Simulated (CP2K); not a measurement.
# CH3BClF (SMILES CB(F)Cl), step by step

Aim: a structure relaxation (PM3), then vibrational wavenumbers of CH3BClF. 

The calculation is run with CP2K 2026.2.

1 further run of the same task is left out (set aside as unsound or not needed).

## (1) Starting point

The species is CH3BClF (7 atoms), meant as a singlet with charge 0. As SMILES, `CB(F)Cl`. All atoms were displaced at random from a relaxed shape. The run starts from this shape.

Bond lengths: C1–B2 1.657 Å, B2–F3 1.261 Å, B2–Cl4 1.717 Å, C1–H5 1.013 Å, C1–H6 1.080 Å, C1–H7 1.108 Å. Angles: C1–B2–F3 117.2°, C1–B2–Cl4 119.9°, F3–B2–Cl4 122.8°, B2–C1–H5 115.2°, B2–C1–H6 109.6°, B2–C1–H7 105.8°, H5–C1–H6 108.9°, H5–C1–H7 110.9°, H6–C1–H7 106.0°.

## (2) A structure relaxation at PM3 (run 1)

Input file mol.inp:

```
&global
   project mol
   run_type GEO_OPT
   print_level LOW
&end global

&force_eval
   method QS
   &dft
      # Quickstep
      &qs
         method PM3
         eps_default 1.0E-10
         &se
            &coulomb
               cutoff [angstrom] 50
               rc_range [angstrom] 0
            &end coulomb
            &exchange
               cutoff [angstrom] 50
               rc_range [angstrom] 0
            &end exchange
         &end se
      &end qs
      # no periodic images
      &poisson
         periodic NONE
         poisson_solver ANALYTIC
      &end poisson
      # SCF settings
      &scf
         scf_guess ATOMIC
         eps_scf 1.0E-07
         max_scf 150
         added_mos 8
         &diagonalization
            algorithm STANDARD
         &end diagonalization
         &mixing
            method DIRECT_P_MIXING
            alpha 0.4
         &end mixing
      &end scf
      &print
         &moments
            periodic F
            reference COM
            max_moment 1
         &end moments
         &mulliken OFF
         &end mulliken
         &hirshfeld OFF
         &end hirshfeld
      &end print
   &end dft
   &subsys
      # vacuum box
      &cell
         abc 13.9 15.3 13.9
         periodic NONE
      &end cell
      &coord
         SCALED T
         C    0.48376982   0.57567944   0.48195230
         B    0.50629867   0.47120611   0.50396799
         F    0.56860284   0.45417324   0.56715604
         Cl   0.44255356   0.39156859   0.44473079
         H    0.43139716   0.58708082   0.43284396
         H    0.46530932   0.60843141   0.54822309
         H    0.55308032   0.60434252   0.45837439
      &end coord
   &end subsys
&end force_eval

&motion
   &geo_opt
      optimizer BFGS
      max_iter 100
      max_force 1.0E-04
      rms_force 6.7E-05
   &end geo_opt
   &print
      &trajectory
         &each
            geo_opt 1
         &end each
      &end trajectory
      &forces ON
         &each
            geo_opt 1
         &end each
      &end forces
      &restart OFF
      &end restart
      &restart_history OFF
      &end restart_history
   &end print
&end motion
```

Started as:

```console
$ OMP_NUM_THREADS=1 cp2k.psmp mol.inp > mol.out
```

The program printed:

```text
CP2K| version string:                                       CP2K version 2026.2
[...]
 GLOBAL| Method name                                                        CP2K
[...]
 GLOBAL| Run type                                                        GEO_OPT
[...]
 *** WARNING in qs_environment.F:2210 :: More added MOs requested than     ***
 *** available. The full set of unoccupied MOs will be used. Use           ***
 *** 'ADDED_MOS -1' to always use all available MOs and to get rid of this ***
[...]
                             - Atoms:                                          7
[...]
                             - Spherical basis functions:                     19
[...]
 Number of electrons:                                                         24
[...]
     1 P_Mix/Diag. 0.40E+00    0.0     0.74071653       -31.8220301529 -3.18E+01
[...]
  *** SCF run converged in    19 steps ***
[...]
 ENERGY| Total FORCE_EVAL ( QS ) energy [hartree]            -36.123386887980899
[...]
 OPT| Step number                                                              0
[...]
 OPT| Total energy [hartree]                                      -36.1233868880
[...]
 OPT| Step number                                                              8
[...]
 OPT| Total energy [hartree]                                      -36.1386658155
[...]
 OPT| Step number                                                              9
[...]
 OPT| Total energy [hartree]                                      -36.1386659413
[...]
 ***                    GEOMETRY OPTIMIZATION COMPLETED                      ***
[...]
     1 P_Mix/Diag. 0.40E+00    0.0     0.00000010       -36.1386659413 -3.61E+01
  *** SCF run converged in     1 steps ***
  Core-core repulsion energy [eV]:                           1287.09458117685017
  Core Hamiltonian energy [eV]:                             -1586.80211283677431
  Two-electron integral energy [eV]:                        -1367.35115866350429
  Electronic energy [eV]:                                   -2270.47769216852657
  Total energy [eV]:                                         -983.38311099167640
  Atomic reference energy [eV]:                               977.42117195209221
  Heat of formation [kcal/mol]:                              -137.48559128615355
[...]
 SE_DIPOLE| Moment [Debye]         -0.21043931      -1.75246468      -0.16316177
 SE_DIPOLE| Derivative [a.u.]       0.00000000       0.00000000       0.00000000
 ENERGY| Total FORCE_EVAL ( QS ) energy [hartree]            -36.138665941267099
[...]
```

Run time: 0.69 s. Hardware: 1 thread of Arm Neoverse N1, shared host; peak memory 0.14 GiB.

The path in brief:

```
step  energy from the first frame kept (eV)  largest force (eV/Å)
   1                                 0.0000                1.6710
   2                                -0.0518                0.2645
   3                                -0.0562                0.1969
   4                                -0.0588                0.0981
   5                                -0.0593                0.0583
   6                                -0.0595                0.0222
   7                                -0.0595                0.0188
   8                                -0.0596                0.0108
   9                                -0.0596                0.0049
  10                                -0.0596                0.0049
```

After the run. Bond lengths: C1–B2 1.558 Å, B2–F3 1.339 Å, B2–Cl4 1.692 Å, C1–H5 1.092 Å, C1–H6 1.093 Å, C1–H7 1.093 Å. Angles: C1–B2–F3 120.2°, C1–B2–Cl4 119.4°, F3–B2–Cl4 120.4°, B2–C1–H5 111.4°, B2–C1–H6 109.9°, B2–C1–H7 109.8°, H5–C1–H6 108.8°, H5–C1–H7 108.8°, H6–C1–H7 108.1°.

## (3) Vibrational wavenumbers at PM3 (run 2)

Input file molecule.inp:

```
&GLOBAL
  PROJECT molecule
  RUN_TYPE VIBRATIONAL_ANALYSIS
  PRINT_LEVEL LOW
&END GLOBAL

&FORCE_EVAL
  METHOD Quickstep
  &DFT
    CHARGE 0
    MULTIPLICITY 1
    # Quickstep
    &QS
      METHOD PM3
      EPS_DEFAULT 1.0E-10
      &SE
        &COULOMB
          CUTOFF [angstrom] 50
          RC_RANGE [angstrom] 0
        &END COULOMB
        &EXCHANGE
          CUTOFF [angstrom] 50
          RC_RANGE [angstrom] 0
        &END EXCHANGE
      &END SE
    &END QS
    &POISSON
      PERIODIC NONE
      POISSON_SOLVER ANALYTIC
    &END POISSON
    &SCF
      SCF_GUESS ATOMIC
      EPS_SCF 1.0E-08
      MAX_SCF 150
      ADDED_MOS 8
      &DIAGONALIZATION
        ALGORITHM STANDARD
      &END DIAGONALIZATION
      &MIXING
        METHOD DIRECT_P_MIXING
        ALPHA 0.4
      &END MIXING
    &END SCF
    # extra output
    &PRINT
      &MOMENTS
        PERIODIC F
        REFERENCE COM
        MAX_MOMENT 1
      &END MOMENTS
      &MULLIKEN OFF
      &END MULLIKEN
      &HIRSHFELD OFF
      &END HIRSHFELD
    &END PRINT
  &END DFT
  # atoms, cell and kinds
  &SUBSYS
    &CELL
      ABC [angstrom] 14 15.2 13.9
      PERIODIC NONE
    &END CELL
    &COORD
      SCALED T
      C    0.48594046   0.57143984   0.48374288
      B    0.50475654   0.47227648   0.50471079
      F    0.57024768   0.44851056   0.56990950
      Cl   0.44173146   0.39497477   0.44433813
      H    0.42975232   0.57998411   0.43009050
      H    0.46462354   0.60502523   0.54984741
      H    0.55127311   0.60243240   0.45726424
    &END COORD
  &END SUBSYS
&END FORCE_EVAL

# normal modes by finite differences
&VIBRATIONAL_ANALYSIS
  DX 0.01
  INTENSITIES T
  NPROC_REP 1
  # extra output
  &PRINT
    &PROGRAM_RUN_INFO ON
    &END PROGRAM_RUN_INFO
  &END PRINT
&END VIBRATIONAL_ANALYSIS
```

Started as:

```console
$ OMP_NUM_THREADS=1 cp2k.psmp -i molecule.inp > molecule.out 2>&1
```

The program printed:

```text
CP2K| version string:                                       CP2K version 2026.2
[...]
 GLOBAL| Method name                                                        CP2K
[...]
 GLOBAL| Run type                                           VIBRATIONAL_ANALYSIS
[...]
 *** WARNING in qs_environment.F:2210 :: More added MOs requested than     ***
 *** available. The full set of unoccupied MOs will be used. Use           ***
 *** 'ADDED_MOS -1' to always use all available MOs and to get rid of this ***
[...]
                             - Atoms:                                          7
[...]
                             - Spherical basis functions:                     19
[...]
  Dipole moment [Debye]
    X=    0.00049146 Y=   -0.00040697 Z=   -0.00408400     Total=     0.00413355
 VIB|
[...]
 VIB|Frequency (cm^-1)  2.9688369029E+01    2.7678295217E+02    3.6849023084E+02
 VIB|IR int (KM/Mole)   2.9185749830E-01    2.8698857369E+00    4.2623255958E+00
[...]
 VIB|Frequency (cm^-1)  1.3857140850E+03    1.3890050132E+03    1.4446348959E+03
 VIB|IR int (KM/Mole)   7.6208806522E+00    1.7922031886E+00    3.1654970169E+02
[...]
 VIB|Frequency (cm^-1)  3.1216680815E+03    3.1326471252E+03    3.2134845180E+03
 VIB|IR int (KM/Mole)   1.0387454480E+01    7.4854491098E+00    9.4521042345E+00
[...]
```

Wall time 2.4 s (1 thread of Arm Neoverse N1, shared host); peak memory 0.14 GiB.

## (4) Summary of results

```
                               quantity            value
    run 1, PM3: total energy at the end     -36.13867 Eh
              run 1, PM3: dipole moment           1.77 D
          run 1, PM3: heat of formation  -137.5 kcal/mol
 run 2, PM3: lowest harmonic wavenumber          30 cm⁻¹
run 2, PM3: highest harmonic wavenumber        3213 cm⁻¹
          run 2, PM3: zero-point energy     115.8 kJ/mol
```

**Reading.** The optimisation (run 1, PM3) took 9 steps. All 15 modes (run 2, PM3) are real, though the softest (30 cm⁻¹) is within numerical noise.
